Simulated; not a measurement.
**CsLiAcO3 (R3m): how the settings move a calculation**

How sensitive is a calculation of CsLiAcO3 (R3m) to its settings? A reference run comes first, then three runs with altered input.

Program: an electronic-structure code. Level of theory: reference: DFT PBE, scalar-relativistic, plane waves, PAW. These are calculated values, not measurements.

19 further runs of the same task are left out: 19 set aside as unsound or not needed.

## (1) The system as given

The structure is trigonal, space group R3m (No. 160). Conventional cell: a = 6.493 Å, b = 6.493 Å, c = 9.552 Å, α = 90.00°, β = 90.00°, γ = 120.00°. Around Ac (site symmetry 3m) lie 6 O at 2.37 to 2.60 Å. Around Cs (site symmetry 3m) lie 1 Li at 2.99 Å and 9 O at 3.27 to 3.30 Å. Li (site symmetry 3m) is surrounded by 3 O at 1.91 Å. Around O (site symmetry m) lie 1 Li at 1.91 Å and 2 Ac at 2.37 to 2.60 Å.

As a file:

```cif
data_structure
_symmetry_space_group_name_H-M 'R3m:H'
_symmetry_Int_Tables_number 160
_cell_length_a 6.4926
_cell_length_b 6.4926
_cell_length_c 9.5525
_cell_angle_alpha 90.000
_cell_angle_beta 90.000
_cell_angle_gamma 120.000
_cell_volume 348.73
loop_
_atom_site_label
_atom_site_type_symbol
_atom_site_symmetry_multiplicity
_atom_site_Wyckoff_symbol
_atom_site_fract_x
_atom_site_fract_y
_atom_site_fract_z
_atom_site_occupancy
Ac1 Ac 3 a 0.33333 0.66667 0.20665 1
Cs1 Cs 3 a 0.33333 0.66667 0.60859 1
Li1 Li 3 a 0.33333 0.66667 0.92108 1
O1 O 9 b 0.48778 0.51222 0.00472 1
```

## (2) The reference run

Input file input.yaml:

```yaml
crystal:
  lattice:
    - [3.2463081215, 1.8742568678, 3.1841623047]
    - [-3.2463081215, 1.8742568678, 3.1841623047]
    - [0.0, -3.7485137357, 3.1841623047]
  atoms:
    - { symbol: Ac, position: [0.5399827838, 0.5399827838, 0.5399827838] }
    - { symbol: Cs, position: [0.9419242586, 0.9419242586, 0.9419242586] }
    - { symbol: Li, position: [0.2544179603, 0.2544179603, 0.2544179603] }
    - { symbol: O, position: [0.4925035601, 0.0291532166, 0.4925035601] }
    - { symbol: O, position: [0.4925035601, 0.4925035601, 0.0291532166] }
    - { symbol: O, position: [0.0291532166, 0.4925035601, 0.4925035601] }
basis:
  ecutwfc: 600
  ecutrho_ratio: 5
kpoints:
  mp_grid: { grid: [6, 6, 6] }
hamiltonian:
  xc: pbe
scf:
  occupations: { method: gaussian, width: 0.05 }
output:
  forces: true
  stress: true
  eigenvalues: true
relax:
  f_tol: 0.01
  max_steps: 40
  cell: { stress_tol: 0.1, fix: [volume] }
```

Launch:

```sh
$ dft run input.yaml --threads 8 --pin off --max-ram 12288MiB --backend cpu --events-out ev --progress --plain --runs-dir out
```

The main lines of its log:

```text
[...]
Basis set: ecut = 600 eV, 3907 PW (Γ), exchange–correlation on 90×90×90 points (8 copies of the dense FFT grid, shifted against one another)
[...]
k-points: 32 of 216 (time reversal used)
[...]
SCF iter   1: F=—  HF=-23619.330523 eV  |F-HF|=—  |Δ(HF+E_count)|=         —  Δρ=8.96e-2  dr2=1.10e1  ethr=3.10e-3  ⟨swp⟩=14.2  Hψ=6913  notcnv=0
preconditioner: auto → Kerker (q_TF=auto, 2.378 Å⁻¹)  [metal: Δε(μ)=0.004 eV  Ē_g=12.066 eV  σ=0.050 eV  W_gap=0.04  n_scr=26 (ndim 8)  ℏωp=20.9 eV  f_vac=0.000  D(μ)=12.94/eV (n_scr^D=190)]
SCF iter   2: F=—  HF=-23617.066901 eV  |F-HF|=—  |Δ(HF+E_count)|=    2.26e0  Δρ=2.62e-2  dr2=1.58e0  ethr=3.10e-3  ⟨swp⟩=4.4  Hψ=2593  notcnv=0  defer=57
[...]
relax step   1: F+E_penalty+E_count = -23616.59781963 eV  Δ(F+E_penalty+E_count) = +0.000e0 eV  max|allowed force component| = 1.940e-1 eV/Å  Δτ_max = 0.0000 Å  P = +0.245 GPa  Ω = 116.243 Å³  fix = [volume]  reactions: volume +0.245 GPa  (10 SCF iters, dr2 th
Basis set: ecut = 600 eV, 3895 PW (Γ), exchange–correlation on 90×90×90 points (8 copies of the dense FFT grid, shifted against one another)
[...]
relax step   2: F+E_penalty+E_count = -23616.59937634 eV  Δ(F+E_penalty+E_count) = -1.557e-3 eV  max|allowed force component| = 1.513e-1 eV/Å  Δτ_max = 0.0388 Å  P = +0.090 GPa  Ω = 116.243 Å³  energy of the carried Pulay correction = +2.817e-18 eV  fix = [vol
[...]
relax step   3: F+E_penalty+E_count = -23616.60186746 eV  Δ(F+E_penalty+E_count) = -2.491e-3 eV  max|allowed force component| = 6.584e-2 eV/Å  Δτ_max = 0.0190 Å  P = +0.122 GPa  Ω = 116.243 Å³  fix = [volume]  reactions: volume +0.122 GPa  (5 SCF iters, dr2 th
[...]
relax step   4: F+E_penalty+E_count = -23616.60223071 eV  Δ(F+E_penalty+E_count) = -3.632e-4 eV  max|allowed force component| = 5.351e-2 eV/Å  Δτ_max = 0.0153 Å  P = -0.075 GPa  Ω = 116.243 Å³  energy of the carried Pulay correction = +2.817e-18 eV  fix = [vol
[...]
relax step   5: F+E_penalty+E_count = -23616.60232092 eV  Δ(F+E_penalty+E_count) = -9.021e-5 eV  max|allowed force component| = 3.912e-2 eV/Å  Δτ_max = 0.0074 Å  P = -0.033 GPa  Ω = 116.243 Å³  energy of the carried Pulay correction = -4.225e-18 eV  fix = [vol
[...]
relax step   6: F+E_penalty+E_count = -23616.60261373 eV  Δ(F+E_penalty+E_count) = -2.928e-4 eV  max|allowed force component| = 1.457e-3 eV/Å  Δτ_max = 0.0040 Å  P = -0.013 GPa  Ω = 116.243 Å³  energy of the carried Pulay correction = +2.817e-18 eV  fix = [vol
[...]
SCF iter   3: F=—  HF=-23616.602618 eV  |F-HF|=—  |Δ(HF+E_count)|=   1.05e-7  Δρ=1.60e-6  dr2=8.16e-10  ethr=3.35e-11  ⟨swp⟩=2.0  Hψ=1837  notcnv=0
SCF iter   4: F=-23616.602618 eV  HF=-23616.602618 eV  |F-HF|=9.60e-10  |Δ(HF+E_count)|=   9.75e-8  Δρ=2.29e-7  dr2=3.59e-11  ethr=1.00e-12  ⟨swp⟩=8.4  Hψ=5172  notcnv=0
[...]
relax step   7: F+E_penalty+E_count = -23616.60261773 eV  Δ(F+E_penalty+E_count) = -3.996e-6 eV  max|allowed force component| = 1.352e-3 eV/Å  Δτ_max = 0.0000 Å  P = -0.013 GPa  Ω = 116.243 Å³  fix = [volume]  reactions: volume -0.013 GPa  stress off target by
[...]
SCF converged after 4 iterations
Free energy (F): -23616.602618 eV
[...]
E sigma→0 (E₀):  -23616.601836 eV
[...]
Fermi energy:    6.860489 eV
[...]
  P = ⅓ Tr σ = -0.0131 GPa (-0.131 kbar)
[...]
--- Relaxed structure (6 steps of the walk, 6 accepted, 1 SCFs on fresh bases) ---
[...]
```

It took 17 s on 8 threads of Arm Neoverse V2, shared host; peak memory 0.92 GiB.

## (3) Changed: ecutrho_ratio 8, mp_grid.grid [3, 3, 3], preconditioner ldos

Input file input.yaml:

```yaml
crystal:
  lattice:
    - [3.241406514218, 1.87142692352, 3.193799672829]
    - [-3.241406514218, 1.87142692352, 3.193799672829]
    - [-4.13899032595e-19, -3.742853847091, 3.193799672799]
  atoms:
    - { symbol: Ac, position: [0.5371240107267, 0.5371240107267, 0.5371240107267] }
    - { symbol: Cs, position: [0.9406047791614, 0.9406047791614, 0.9406047791614] }
    - { symbol: Li, position: [0.2542746324098, 0.2542746324098, 0.2542746324098] }
    - { symbol: O, position: [0.4949957812974, 0.02849035460717, 0.4949957812974] }
    - { symbol: O, position: [0.4949957812974, 0.4949957812974, 0.02849035460717] }
    - { symbol: O, position: [0.02849035460717, 0.4949957812974, 0.4949957812974] }
basis:
  ecutwfc: 600
  ecutrho_ratio: 8
kpoints:
  mp_grid: { grid: [3, 3, 3] }
hamiltonian:
  xc: pbe
scf:
  occupations: { method: gaussian, width: 0.05 }
  mixing: { preconditioner: ldos }
output:
  forces: true
  stress: true
```

Launch:

```sh
$ dft run input.yaml --threads 8 --pin off --max-ram 12288MiB --backend cpu --events-out ev --progress --plain --runs-dir out
```

The program printed (excerpt; [...] marks lines left out):

```text
Warning: RAYON_NUM_THREADS=8 ignored (pool sized by the plan → 8); use --threads N
[...]
Pseudopotentials: kind: paw
Pseudopotential: Ac, paw, valence charge 21, recommended cutoff 590 eV (normal), Ac.paw
Pseudopotential: Cs, paw, valence charge 9, recommended cutoff 420 eV (normal), Cs.paw
Pseudopotential: Li, paw, valence charge 3, recommended cutoff 420 eV (normal), Li.paw
Pseudopotential: O, paw, valence charge 6, recommended cutoff 420 eV (normal), O.paw
Functional definition: PBE
[...]
Crystal: 6 atoms, lattice volume = 116.243 Å³
Basis set: ecut = 600 eV, 3895 PW (Γ), exchange–correlation on 120×120×120 points (8 copies of the dense FFT grid, shifted against one another)
Bands: 32, of which v1, the nominal top of the filled ones, is band 26 counted from 1 (25 counted from 0)
Symmetry: 6 space group operations
Space group: R3m (ITA 160), of the structure as read, at distance tolerance 4.9e-5 Å
k-points: 6 of 27 (time reversal used)
[...]
SCF iter   1: F=—  HF=-23619.356830 eV  |F-HF|=—  |Δ(HF+E_count)|=         —  Δρ=9.06e-2  dr2=1.13e1  ethr=3.10e-3  ⟨swp⟩=14.7  Hψ=1296  notcnv=0
[...]
SCF iter  11: F=-23616.651325 eV  HF=-23616.651325 eV  |F-HF|=7.68e-9  |Δ(HF+E_count)|=   2.28e-7  Δρ=8.48e-6  dr2=5.98e-8  ethr=2.28e-10  ⟨swp⟩=4.0  Hψ=895  notcnv=0
[...]
SCF converged after 11 iterations
Free energy (F): -23616.651325 eV
[...]
E sigma→0 (E₀):  -23616.643667 eV
Entropy (-TS):   -0.015317 eV (-2.553 meV/atom)
Fermi energy:    7.030854 eV
[...]
--- Forces (eV/Å), atoms counted from 1 ---
  atom   1  Ac    -0.00000000    -0.00000000     0.39770343
  atom   2  Cs    -0.00000000     0.00000000    -0.00590717
  atom   3  Li    -0.00000000     0.00000000    -0.00850693
  atom   4  O     -0.08876536     0.05124870    -0.12774660
  atom   5  O      0.00000000    -0.10249741    -0.12774660
  atom   6  O      0.08876536     0.05124870    -0.12774660
[...]
--- Stress (GPa, compression-positive) ---
        0.051189       0.000000       0.000000
        0.000000       0.051189       0.000000
        0.000000       0.000000      -0.107727
  P = ⅓ Tr σ = -0.0018 GPa (-0.018 kbar)
```

Wall time 1.1 s (8 threads of Arm Neoverse V2, shared host); peak memory 0.95 GiB.

Changing the numerical grids, k-point mesh and mixing moves the energy by -8.1 meV/atom, and the largest force goes from 0.00 to 0.40 eV/Å. Of the settings changed, the mesh is the one that moves energies this far. These settings are too coarse to quote as the system's properties.

## (4) A further run, with the input changed

Input file input.yaml:

```yaml
crystal:
  lattice:
    - [3.241406514218, 1.87142692352, 3.193799672829]
    - [-3.241406514218, 1.87142692352, 3.193799672829]
    - [-4.13899032595e-19, -3.742853847091, 3.193799672799]
  atoms:
    - { symbol: Ac, position: [0.5371240107267, 0.5371240107267, 0.5371240107267] }
    - { symbol: Cs, position: [0.9406047791614, 0.9406047791614, 0.9406047791614] }
    - { symbol: Li, position: [0.2542746324098, 0.2542746324098, 0.2542746324098] }
    - { symbol: O, position: [0.4949957812974, 0.02849035460717, 0.4949957812974] }
    - { symbol: O, position: [0.4949957812974, 0.4949957812974, 0.02849035460717] }
    - { symbol: O, position: [0.02849035460717, 0.4949957812974, 0.4949957812974] }
basis:
  ecutwfc: 600
  ecutrho_ratio: 5
kpoints:
  mp_grid: { grid: [6, 6, 6] }
hamiltonian:
  xc: pbe
  pseudopotentials: { kind: paw, source: jth }
scf:
  occupations: { method: gaussian, width: 0.05 }
output:
  forces: true
  stress: true
```

Launch:

```sh
$ dft run input.yaml --threads 8 --pin off --max-ram 12288MiB --backend cpu --events-out ev --progress --plain --runs-dir out
```

The program printed:

```text
Error: no pseudopotential record for Ac at <dir> Nothing was run.
  By this build's list the table `kind: paw`, `source: jth` of `hamiltonian.pseudopotentials` has no Ac in this build's library.
Fix: take Ac from another table that serves this run, or name a record of your own for Ac alone.
  `kind`, and `accuracy` or `source` (`level` with this project's own files alone, `core` of norm-conserving files with no table named), under `hamiltonian.pseudopotentials` apply to every element of the deck. For PBE this build's library has files of Ac, which may not all serve this run, under
    kind: paw      source: dft (the limits of `source: dft`: that key's Limitations)
    kind: nc       accuracy: standard or stringent
  To change Ac alone, name a record of the deck's `kind` under `hamiltonian.pseudopotentials.paw`, as `Ac: <path>` (`python -m dft.pseudopotential add <file.upf> <file.paw>` makes one from a UPF file).
  `python` is the interpreter of the environment that holds the engine's wheel, or a checkout's `.venv/bin/python`.
```

Wall time 0.03 s (8 threads of Arm Neoverse V2, shared host); peak memory 0.068 GiB.

## (5) Why it ended so

The run ended at the input check. Its message: «no pseudopotential record for Ac at <dir> Nothing was run.»

## (6) Changing settings: pseudopotentials.kind nc, pseudopotentials.accuracy standard

Input file input.yaml:

```yaml
crystal:
  lattice:
    - [3.241406514218, 1.87142692352, 3.193799672829]
    - [-3.241406514218, 1.87142692352, 3.193799672829]
    - [-4.13899032595e-19, -3.742853847091, 3.193799672799]
  atoms:
    - { symbol: Ac, position: [0.5371240107267, 0.5371240107267, 0.5371240107267] }
    - { symbol: Cs, position: [0.9406047791614, 0.9406047791614, 0.9406047791614] }
    - { symbol: Li, position: [0.2542746324098, 0.2542746324098, 0.2542746324098] }
    - { symbol: O, position: [0.4949957812974, 0.02849035460717, 0.4949957812974] }
    - { symbol: O, position: [0.4949957812974, 0.4949957812974, 0.02849035460717] }
    - { symbol: O, position: [0.02849035460717, 0.4949957812974, 0.4949957812974] }
basis:
  ecutwfc: 600
  ecutrho_ratio: 5
kpoints:
  mp_grid: { grid: [6, 6, 6] }
hamiltonian:
  xc: pbe
  pseudopotentials: { kind: nc, accuracy: standard }
scf:
  occupations: { method: gaussian, width: 0.05 }
output:
  forces: true
  stress: true
```

Launch:

```sh
$ dft run input.yaml --threads 8 --pin off --max-ram 12288MiB --backend cpu --events-out ev --progress --plain --runs-dir out
```

The program printed (excerpt; [...] marks lines left out):

```text
Warning: basis.ecutwfc = 600 eV is below the records' recommended 1142.878222 eV, and the density's cutoff is lower with it unless basis.ecutrho_ratio is high enough to keep the records' density cutoff: compare with a run at a higher cutoff
Warning: basis.ecutrho_ratio = 5 (ecutrho = 3000 eV) is below the records' recommended 4571.512889 eV
Warning: RAYON_NUM_THREADS=8 ignored (pool sized by the plan → 8); use --threads N
[...]
Pseudopotentials: kind: nc
Pseudopotential: Ac, nc, valence charge 21, recommended cutoff 850 eV (normal), Ac.nc.paw
Pseudopotential: Cs, nc, valence charge 9, recommended cutoff 680.284656 eV (normal), Cs.nc.paw (PseudoDojo's, or run here from an input of PseudoDojo's; its table is named by hamiltonian.pseudopotentials.accuracy)
Pseudopotential: Li, nc, valence charge 3, recommended cutoff 1006.821291 eV (normal), Li.nc.paw (PseudoDojo's, or run here from an input of PseudoDojo's; its table is named by hamiltonian.pseudopotentials.accuracy)
[...]
[... 2 set-up lines as earlier in the session ...]
k-points: 32 of 216 (time reversal used)
[...]
SCF iter   1: F=—  HF=-6413.004941 eV  |F-HF|=—  |Δ(HF+E_count)|=         —  Δρ=1.12e-1  dr2=1.51e1  ethr=3.10e-3  ⟨swp⟩=20.7  Hψ=10366  notcnv=0
[...]
SCF iter   9: F=-6409.344001 eV  HF=-6409.344001 eV  |F-HF|=9.29e-9  |Δ(HF+E_count)|=   1.60e-7  Δρ=5.43e-6  dr2=3.99e-8  ethr=1.96e-10  ⟨swp⟩=6.8  Hψ=4906  notcnv=0
[...]
SCF converged after 9 iterations
Free energy (F): -6409.344001 eV
[...]
E sigma→0 (E₀):  -6409.343104 eV
Entropy (-TS):   -0.001793 eV (-0.299 meV/atom)
Fermi energy:    7.058160 eV
[...]
--- Forces (eV/Å), atoms counted from 1 ---
  atom   1  Ac    -0.00000000    -0.00000000     0.05315581
  atom   2  Cs    -0.00000000    -0.00000000     0.00218001
  atom   3  Li     0.00000000     0.00000000    -0.05636456
  atom   4  O      0.04774901    -0.02756790     0.00033697
  atom   5  O      0.00000000     0.05513581     0.00033697
  atom   6  O     -0.04774901    -0.02756790     0.00033697
[...]
--- Stress (GPa, compression-positive) ---
        0.005747       0.000000       0.000000
        0.000000       0.005747      -0.000000
        0.000000      -0.000000       0.169041
  P = ⅓ Tr σ = 0.0602 GPa (0.602 kbar)
```

Run time: 2.6 s. Hardware: 8 threads of Arm Neoverse V2, shared host; peak memory 0.58 GiB.

Total energies don't compare across a change of potentials; the largest force goes from 0.00 to 0.06 eV/Å. The cutoff is far under what these potentials recommend, so these values carry a basis error that can be large.

## (7) All runs together

| run | ending | energy change | pressure (GPa) | gap (eV) | force (eV/Å) | cycles | time |
| --- | --- | --- | --- | --- | --- | --- | --- |
| reference | converged | 0 | 0.0 | 0.00 | 0.00 | - | 17 s |
| 1: ecutrho_ratio 8, mp_grid.grid [3, 3, 3], preconditioner ldos | converged | -8.1 meV/atom | 0.0 | 0.00 | 0.40 | 11 | 1.1 s |
| 2: pseudopotentials.kind paw, pseudopotentials.source jth | refused | - | - | - | - | - | 0.03 s |
| 3: pseudopotentials.kind nc, pseudopotentials.accuracy standard | converged | not comparable | 0.1 | 0.00 | 0.06 | 9 | 2.6 s |

«ecutrho_ratio 8, mp_grid.grid [3, 3, 3], preconditioner ldos» moves the energy by -8.1 meV/atom. Run 3 ran under the cutoff that the potentials recommend, as the log warns, so basis error is mixed into its values, and swamps them where the cutoff is far short. Of the variants the dearest is «pseudopotentials.kind nc, pseudopotentials.accuracy standard» (2.6 s), the cheapest «ecutrho_ratio 8, mp_grid.grid [3, 3, 3], preconditioner ldos» (1.1 s), on a shared host. 1 of the 3 altered inputs did not end normally.
